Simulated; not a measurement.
# Mg4Zr3Si2 (element-swapped structure): how the settings move a single-point run, part 2 of 2

Aim: see which settings change the result for Mg4Zr3Si2 (element-swapped structure), by how much, and at what cost.

Reference level DFT r2SCAN, plane waves, PAW, scalar-relativistic, no spin polarisation. The steps go on from the part before.

**6. Changing settings: xc rpbe**

input.yaml

```yaml
crystal:
  lattice:
    - [3.31266, 5.737692, 0.0]
    - [-3.31266, 5.737692, 0.0]
    - [0.0, 0.0, 4.138226]
  atoms:
    - { symbol: Mg, position: [0.0, 0.0, 0.5] }
    - { symbol: Mg, position: [0.249, 0.751, 0.0] }
    - { symbol: Mg, position: [0.751, 0.0, 0.0] }
    - { symbol: Mg, position: [0.0, 0.249, 0.0] }
    - { symbol: Si, position: [0.3333, 0.3334, 0.0] }
    - { symbol: Si, position: [0.6667, 0.6666, 0.0] }
    - { symbol: Zr, position: [0.58, 0.42, 0.5] }
    - { symbol: Zr, position: [0.42, 0.0, 0.5] }
    - { symbol: Zr, position: [0.0, 0.58, 0.5] }
  symmetry: { tolerance: 0.0003 }
kpoints:
  mp_grid: { grid: [3, 3, 4], shift: [0, 0, 0] }
magnetization:
  spin_polarized: false
scf:
  occupations: { method: cold, width: 0.0827 }
hamiltonian:
  pseudopotentials: { kind: paw }
  xc: rpbe
basis:
  ecutwfc: 500
output:
  forces: true
  stress: true
  eigenvalues: true
  write_density: true
  write_potential: true
  elf: true
  volumetric_format: npy
```

Started as:

```console
$ dft run input.yaml --threads 1 --pin off --max-ram 2560MiB --backend cpu --events-out ev --progress --plain --runs-dir out
```

The program printed:

```text
Warning: the atoms were moved onto the symmetric positions of the space group found under crystal.symmetry.tolerance 3.0e-4 (fractional; no operation is sought that the atoms, as they stand in a round, miss by more than twice it, and no atom is moved by as much as it), and the run uses the moved positions. Before a round's move an operation carried an atom to 6.63e-4 Å from where it should land, the largest such distance. Atom 4 (counting from 0) moved farthest, by 3.83e-4 Å; the longest move in fractions of the cell, of whichever atom, is 0.24 of the tolerance, in 1 round. To run the atoms as typed, lower crystal.symmetry.tolerance until the operations that they miss are no longer found, or set crystal.symmetry.detect: false (a key that needs symmetry detection or time reversal refuses this as the deck is read). The positions used, in the order of the run's atom list: position: [0.0, 0.0, 0.5]; position: [0.249, 0.751, 0.0]; position: [0.751, 0.0, 0.0]; position: [0.0, 0.249, 0.0]; position: [0.3333333333333333, 0.3333333333333333, 0.0]; position: [0.6666666666666666, 0.6666666666666666, 0.0]; position: [0.58, 0.42, 0.5]; position: [0.42, 0.0, 0.5]; position: [0.0, 0.58, 0.5]; The lattice was moved too: crystal.lattice misses the space group found at crystal.symmetry.tolerance 3.0e-4 in a digit that the deck types, which is why this is a warning: making the lattice exact moves one of its numbers by a whole unit of that number's last typed decimal, or more. The operation that it misses by the most changes a squared length by the fraction 1.03e-6. The run uses the lattice that is a stretch of the typed one, with no rotation, onto the one that keeps every operation to a double's rounding (on a very oblique basis the stretch itself rounds by more); the deck's lattice vector that moved farthest moved by 1.98e-6 Å. To run the lattice as typed, set crystal.symmetry.tolerance under 1.03e-6, the least fraction by which an operation that the lattice misses changes a squared length (the same key also sets how far an atom may lie from its image, so lowering it can lose operations that the atoms keep only within it), or set crystal.symmetry.detect: false, as for the atoms. crystal.lattice made exact, in Å and degrees: [[3.312659010363729, 5.737693714100815, 0.0], [-3.312659010363729, 5.737693714100815, 0.0], [0.0, 0.0, 4.138226]]. Pasted over the deck's crystal.lattice, beside positions in fractional coordinates, it runs the same cell (given as lengths and angles, that cell in the form's own orientation, a rigid turn of the misfit's size from the one run here, for which a checkpoint.post_process_only pass over this run's state can be refused: where this run relaxes nothing, give such a pass this deck's own crystal.lattice, as typed; behind a relaxation, as crystal.lattice, the state's own cell, identity.cell in its checkpoint.json), and a matrix so pasted ends this notice, except on a very skew basis of the lattice, where the rounding of the pasted numbers themselves can read as a misfit: the cell is then moved again, and that move is told again. The lattice as run is in this notice's lattice.as_run_ang field (Run.prep()["deck_notices"] in Python, the deck_notice line of an events file, deck_notices of dft run --dry-run=json, or deck_notices in record.json in the deck's checkpoint.write directory).
Warning: RAYON_NUM_THREADS=1 ignored (pool sized by the plan → 1); use --threads N
Engine: dft, x86_64-unknown-linux-gnu
Pseudopotentials: kind: paw
Pseudopotential: Mg, paw, valence charge 10, recommended cutoff 420 eV (normal), Mg.paw
Pseudopotential: Si, paw, valence charge 4, recommended cutoff 420 eV (normal), Si.paw
Pseudopotential: Zr, paw, valence charge 12, recommended cutoff 420 eV (normal), Zr.paw
Functional definition: RPBE
  parameter kappa = 0.804
  parameter beta = 0.06672455060314922
  exchange = rpbe_x(kappa = kappa, mu = beta*pi^2/3)
  correlation = pbe_c(beta = beta)
Crystal: 9 atoms, lattice volume = 157.311 Å³
Basis set: ecut = 500 eV, 3987 PW (Γ), exchange–correlation on 100×100×64 points (8 copies of the dense FFT grid, shifted against one another)
Bands: 51, of which v1, the nominal top of the filled ones, is band 42 counted from 1 (41 counted from 0)
Symmetry: 12 space group operations
Space group: P-62m (ITA 189), of the structure as read, at distance tolerance 1.6e-3 Å
k-points: 9 of 36 (time reversal used)
Non-local potential: Mg, projectors of the file, l = 0: 3, l = 1: 2, l = 2: 1
Non-local potential: Si, projectors of the file, l = 0: 2, l = 1: 2, l = 2: 2
Non-local potential: Zr, projectors of the file, l = 0: 3, l = 1: 2, l = 2: 2, l = 3: 2
PAW form: soft (Blöchl's): semilocal exchange-correlation on the pseudo side does not see the compensation charge
PAW frozen core: Mg, regenerated for the run's functional, and the local potential with it (the file was generated under x = pbe(κ = 0.804, μ = 0.2195149727645171), c = pbe(β = 0.06672455060314922))
PAW frozen core: Si, regenerated for the run's functional, and the local potential with it (the file was generated under x = pbe(κ = 0.804, μ = 0.2195149727645171), c = pbe(β = 0.06672455060314922))
PAW frozen core: Zr, regenerated for the run's functional, and the local potential with it (the file was generated under x = pbe(κ = 0.804, μ = 0.2195149727645171), c = pbe(β = 0.06672455060314922))
PAW one-centre angular grid: Mg, 110 points (default); XC on 64 Gauss nodes
PAW one-centre angular grid: Si, 110 points (default); XC on 64 Gauss nodes
PAW one-centre angular grid: Zr, 590 points (default); XC on 64 Gauss nodes
Initial density: superposition of atomic densities (neutral atoms: chi_scale 0, normalization atom), corrected by the library's trained network
Initial wavefunctions: pseudopotential atomic-orbital guess
Functional: x = rpbe, c = pbe(β = 0.06672455060314922)
SCF iter   1: F=—  HF=-21556.801613 eV  |F-HF|=—  |Δ(HF+E_count)|=         —  Δρ=6.53e-3  dr2=1.06e-1  ethr=1.77e-3  ⟨swp⟩=6.7  Hψ=1841  notcnv=0
preconditioner: auto → Kerker (q_TF=auto, 2.457 Å⁻¹)  [metal: Δε(μ)=0.031 eV  Ē_g=4.923 eV  σ=0.083 eV  W_gap=0.26  n_scr=44 (ndim 8)  ℏωp=15.7 eV  f_vac=0.000  D(μ)=8.37/eV (n_scr^D=70)]
SCF iter   2: F=—  HF=-21556.782468 eV  |F-HF|=—  |Δ(HF+E_count)|=   1.91e-2  S|Δr|=    0.00e0  Δρ=3.68e-3  dr2=3.90e-2  ethr=1.26e-4  ⟨swp⟩=1.2  Hψ=541  notcnv=0
SCF iter   3: F=—  HF=-21556.772246 eV  |F-HF|=—  |Δ(HF+E_count)|=   1.02e-2  S|Δr|=    0.00e0  Δρ=8.18e-4  dr2=2.09e-3  ethr=4.65e-5  ⟨swp⟩=2.0  Hψ=551  notcnv=0
SCF iter   4: F=—  HF=-21556.771620 eV  |F-HF|=—  |Δ(HF+E_count)|=   6.26e-4  S|Δr|=    0.00e0  Δρ=2.13e-4  dr2=7.18e-5  ethr=2.49e-6  ⟨swp⟩=2.0  Hψ=552  notcnv=0
SCF iter   5: F=—  HF=-21556.771553 eV  |F-HF|=—  |Δ(HF+E_count)|=   6.72e-5  S|Δr|=    0.00e0  Δρ=4.94e-5  dr2=4.56e-6  ethr=8.54e-8  ⟨swp⟩=2.3  Hψ=758  notcnv=0
SCF iter   6: F=—  HF=-21556.771553 eV  |F-HF|=—  |Δ(HF+E_count)|=   1.50e-7  S|Δr|=    0.00e0  Δρ=1.12e-5  dr2=2.09e-7  ethr=5.43e-9  ⟨swp⟩=2.2  Hψ=780  notcnv=0
SCF iter   7: F=-21556.771553 eV  HF=-21556.771553 eV  |F-HF|=1.27e-9  |Δ(HF+E_count)|=   3.63e-8  S|Δr|=    0.00e0  Δρ=2.86e-6  dr2=9.66e-9  ethr=1.19e-10  ⟨swp⟩=13.1  Hψ=3141  notcnv=0
SCF 1 converged in 7 iterations: F = -21556.771553 eV  dr2 = 9.66e-9
SCF converged after 7 iterations
Stability not checked: this state was not tested for a lower state beside it, because cold or Methfessel-Paxton smearing, or corrected tetrahedra, fill the levels in a way that the test cannot read (fill_not_monotonic; see scf.lower_state_search)
Free energy (F): -21556.771553 eV
Harris-Foulkes:  -21556.771553 eV  (|F-HF|=1.27e-9)
Internal energy: -21556.762118 eV  (E = F + TS)
E sigma→0 (E₀):  -21556.768408 eV
Entropy (-TS):   -0.009435 eV (-1.048 meV/atom)
Fermi energy:    11.803020 eV
--- Per-component energies (eV) ---
  E_band       = -1483.825621
  E_kinetic    = 1393.868013
  E_local      = -8119.043690  (includes V_loc(G=0)·N_el)
  E_nonlocal   = 671.071402
  E_hartree    = 2866.847279
  E_xc         = -719.892112
  E_vxc        = -825.592523  (∫ρ·V_xc dr)
  E_paw        = -11086.463589  (= ΣΔE_a)
  E_vpaw       = -337.820824  (= ΣTr[D̂ρ^β])
  E_aug_tail   = 0.000027  (compensation charges beyond the density's cutoff)
  E_ewald      = -6562.766431
  E_core_change = -0.383017  (= ΣΔE_core)
  E_smearing   = -0.009435  (= −TS)
  E_closure    = 0.000000  (closes the sum)
  Σ components = -21556.771553   (vs F -21556.771553, Δ=0.00e0)
--- Forces (eV/Å), atoms counted from 1 ---
  atom   1  Mg     0.00000000    -0.00000000    -0.00000000
  atom   2  Mg     0.42489997     0.00000000    -0.00000000
  atom   3  Mg    -0.21244999    -0.36797417    -0.00000000
  atom   4  Mg    -0.21244999     0.36797417     0.00000000
  atom   5  Si    -0.00000000    -0.00000000     0.00000000
  atom   6  Si    -0.00000000     0.00000000     0.00000000
  atom   7  Zr    -1.00840493    -0.00000000     0.00000000
  atom   8  Zr     0.50420246     0.87330428     0.00000000
  atom   9  Zr     0.50420246    -0.87330428    -0.00000000
  max |Σ_I F_I| component: 1.99e-17 eV/Å
--- Stress (GPa, compression-positive) ---
       17.255557       0.000000      -0.000000
        0.000000      17.255557       0.000000
       -0.000000       0.000000       7.198937
  P = ⅓ Tr σ = 13.9034 GPa (139.034 kbar)
--- Band table (eV; the first three rows and the last of 9) ---
  k-point 0: bands = ["-63.6843", "-63.2903", "-63.2870", "-63.2870", "-37.1048", "-37.0747", "-37.0747", "-30.2781", "-30.2517", "-30.2517", "-29.8970", "-29.8630", "-29.8630", "-29.8625", "-29.8625", "-29.8580", "-29.8350", "-29.8350", "-29.8248", "-15.3317", "-15.2709", "-15.2709", "-15.1597", "-15.1392", "-15.1101", "-15.1101", "-15.0000", "-15.0000", "2.2317", "4.6951", "6.3316", "7.2953", "7.2953", "8.4471", "8.4471", "9.0510", "9.9167", "10.8750", "11.1666", "11.1666", "11.3089", "11.3089", "12.0674", "12.0674", "12.2621", "12.5293", "13.7763", "13.7763", "13.9215", "14.1440", "14.1440"]
  k-point 1: bands = ["-63.6842", "-63.2905", "-63.2870", "-63.2870", "-37.1039", "-37.0738", "-37.0738", "-30.2785", "-30.2530", "-30.2530", "-29.8931", "-29.8645", "-29.8645", "-29.8622", "-29.8602", "-29.8602", "-29.8349", "-29.8349", "-29.8247", "-15.3262", "-15.2677", "-15.2677", "-15.1897", "-15.1373", "-15.1331", "-15.1331", "-14.9981", "-14.9981", "2.7686", "4.3957", "6.6508", "7.7274", "7.7274", "8.2189", "8.5043", "8.5043", "9.4048", "10.2185", "10.5539", "10.5539", "12.0020", "12.0020", "12.1556", "12.1556", "12.1731", "12.9143", "12.9143", "13.9140", "14.3899", "14.9288", "14.9288"]
  k-point 2: bands = ["-63.6840", "-63.2906", "-63.2870", "-63.2870", "-37.1030", "-37.0730", "-37.0730", "-30.2789", "-30.2543", "-30.2543", "-29.8876", "-29.8679", "-29.8650", "-29.8650", "-29.8589", "-29.8589", "-29.8349", "-29.8349", "-29.8247", "-15.3207", "-15.2645", "-15.2645", "-15.2195", "-15.1559", "-15.1559", "-15.1355", "-14.9962", "-14.9962", "3.5811", "4.1367", "6.2876", "7.8004", "7.8004", "8.1176", "8.5882", "9.3258", "9.3258", "9.7146", "10.2577", "10.2577", "11.9253", "11.9253", "12.1112", "12.1112", "12.6362", "12.6362", "13.2461", "13.8879", "14.0826", "14.0826", "15.1398"]
  k-point 8: bands = ["-63.6840", "-63.2906", "-63.2870", "-63.2870", "-37.0881", "-37.0881", "-37.0729", "-30.2789", "-30.2541", "-30.2541", "-29.8874", "-29.8683", "-29.8649", "-29.8649", "-29.8588", "-29.8588", "-29.8352", "-29.8352", "-29.8244", "-15.2523", "-15.2523", "-15.2358", "-15.1872", "-15.1872", "-15.1570", "-15.1058", "-15.1058", "-15.0312", "3.8699", "3.8699", "6.5237", "7.9026", "7.9026", "7.9682", "8.6824", "8.6824", "9.6841", "9.9099", "9.9099", "10.0589", "11.6470", "11.6470", "11.9514", "12.2324", "13.0894", "13.0894", "13.3286", "13.7720", "13.7720", "14.0744", "14.8779"]
```

Wall time 5.8 s (1 thread of Intel Xeon 6975P-C (Granite Rapids), shared host); peak memory 0.55 GiB.

Total energies don't compare across a change of functional; the pressure goes from 11.2 to 13.9 GPa. At this fixed cell a higher pressure means that this functional prefers a larger volume than the reference.

**7. Variant: xc_grid 3**

input.yaml

```yaml
crystal:
  lattice:
    - [3.31266, 5.737692, 0.0]
    - [-3.31266, 5.737692, 0.0]
    - [0.0, 0.0, 4.138226]
  atoms:
    - { symbol: Mg, position: [0.0, 0.0, 0.5] }
    - { symbol: Mg, position: [0.249, 0.751, 0.0] }
    - { symbol: Mg, position: [0.751, 0.0, 0.0] }
    - { symbol: Mg, position: [0.0, 0.249, 0.0] }
    - { symbol: Si, position: [0.3333, 0.3334, 0.0] }
    - { symbol: Si, position: [0.6667, 0.6666, 0.0] }
    - { symbol: Zr, position: [0.58, 0.42, 0.5] }
    - { symbol: Zr, position: [0.42, 0.0, 0.5] }
    - { symbol: Zr, position: [0.0, 0.58, 0.5] }
  symmetry: { tolerance: 0.0003 }
kpoints:
  mp_grid: { grid: [3, 3, 4], shift: [0, 0, 0] }
magnetization:
  spin_polarized: false
scf:
  occupations: { method: cold, width: 0.0827 }
hamiltonian:
  pseudopotentials: { kind: paw }
  xc: r2scan
basis:
  ecutwfc: 500
  xc_grid: 3
output:
  forces: true
  stress: true
  eigenvalues: true
```

Started as:

```console
$ dft run input.yaml --threads 1 --pin off --max-ram 2560MiB --backend cpu --events-out ev --progress --plain --runs-dir out
```

The program printed (excerpt; [...] marks lines left out):

```text
Warning: the atoms were moved onto the symmetric positions of the space group found under crystal.symmetry.tolerance 3.0e-4 (fractional; no operation is sought that the atoms, as they stand in a round, miss by more than twice it, and no atom is moved by as much as it), and the run uses [...]
Warning: RAYON_NUM_THREADS=1 ignored (pool sized by the plan → 1); use --threads N
[...]
[... 5 set-up lines as earlier in the session ...]
[...]
Crystal: 9 atoms, lattice volume = 157.311 Å³
Basis set: ecut = 500 eV, 3987 PW (Γ), exchange–correlation on 150×150×96 points (27 copies of the dense FFT grid, shifted against one another)
Bands: 51, of which v1, the nominal top of the filled ones, is band 42 counted from 1 (41 counted from 0)
[... 1 set-up line as earlier in the session ...]
[...]
SCF converged after 7 iterations
Stability not checked: this state was not tested for a lower state beside it, because cold or Methfessel-Paxton smearing, or corrected tetrahedra, fill the levels in a way that the test cannot read (fill_not_monotonic; see scf.lower_state_search)
Free energy (F): -21569.985684 eV
[...]
E sigma→0 (E₀):  -21569.982254 eV
Entropy (-TS):   -0.010290 eV (-1.143 meV/atom)
Fermi energy:    11.732853 eV
[...]
--- Forces (eV/Å), atoms counted from 1 ---
  atom   1  Mg     0.00000000     0.00000000    -0.00000000
  atom   2  Mg     0.46161358     0.00000000    -0.00000000
  atom   3  Mg    -0.23080679    -0.39976909    -0.00000000
  atom   4  Mg    -0.23080679     0.39976909     0.00000000
  atom   5  Si    -0.00000000    -0.00000000     0.00000000
  atom   6  Si    -0.00000000     0.00000000     0.00000000
  atom   7  Zr    -0.99347640     0.00000000     0.00000000
  atom   8  Zr     0.49673820     0.86037580     0.00000000
[...]
--- Stress (GPa, compression-positive) ---
       14.658909       0.000000      -0.000000
        0.000000      14.658909       0.000000
       -0.000000       0.000000       4.148985
  P = ⅓ Tr σ = 11.1556 GPa (111.556 kbar)
--- Band table (eV; the first three rows and the last of 9) ---
[...]
```

Run time: 7 s. Hardware: 1 thread of Intel Xeon 6975P-C (Granite Rapids), shared host; peak memory 0.65 GiB.

Changing the numerical grids hardly moves the energy: 0.0 meV/atom.

**8. Side by side**

What follows sums up all 2 parts.

| run | ending | energy change | pressure (GPa) | gap (eV) | force (eV/Å) | cycles | time |
| --- | --- | --- | --- | --- | --- | --- | --- |
| reference | converged | 0 | 11.2 | 0.00 | 0.99 | 7 | 7.5 s |
| 1: accuracy low | converged | 0.0 meV/atom | 11.2 | 0.00 | 0.99 | 7 | 6.6 s |
| 2: total_charge 1 | converged | not comparable | 17.1 | 0.00 | 1.18 | 7 | 7.3 s |
| 3: xc rpbe | converged | not comparable | 13.9 | 0.00 | 1.01 | 7 | 5.8 s |
| 4: xc_grid 3 | converged | 0.0 meV/atom | 11.2 | 0.00 | 0.99 | 7 | 7 s |

Times don't compare one to one where runs were asked for different outputs or read a saved state (see the inputs); cycles may leave out searches for a lower state.

Residual by cycle in the longest SCF loop of each run; runs are numbered as in the table. The quantity is the density residual dr2, in eV.

| cycle | reference | run 1 | run 2 | run 3 | run 4 |
| --- | --- | --- | --- | --- | --- |
| 1 | 0.135 | 0.135 | 1.22 | 0.106 | 0.135 |
| 2 | 0.0429 | 0.0429 | 0.438 | 0.039 | 0.0429 |
| 3 | 0.00277 | 0.00277 | 0.0266 | 0.00209 | 0.00277 |
| 4 | 2.8e-4 | 2.8e-4 | 7.9e-4 | 7.2e-5 | 2.8e-4 |
| 5 | 1.3e-5 | 1.3e-5 | 2.8e-5 | 4.6e-6 | 1.3e-5 |
| 6 | 3.7e-7 | 3.7e-7 | 2.1e-6 | 2.1e-7 | 3.7e-7 |
| 7 | 4.8e-8 | 4.8e-8 | 7.9e-8 | 9.7e-9 | 4.8e-8 |

What this shows: Of the converged runs whose energies compare with the reference's, none moves it noticeably.

The reference has limits of its own: its mesh is coarse for a cell with so small a gap or none; the structure is made up and not relaxed.
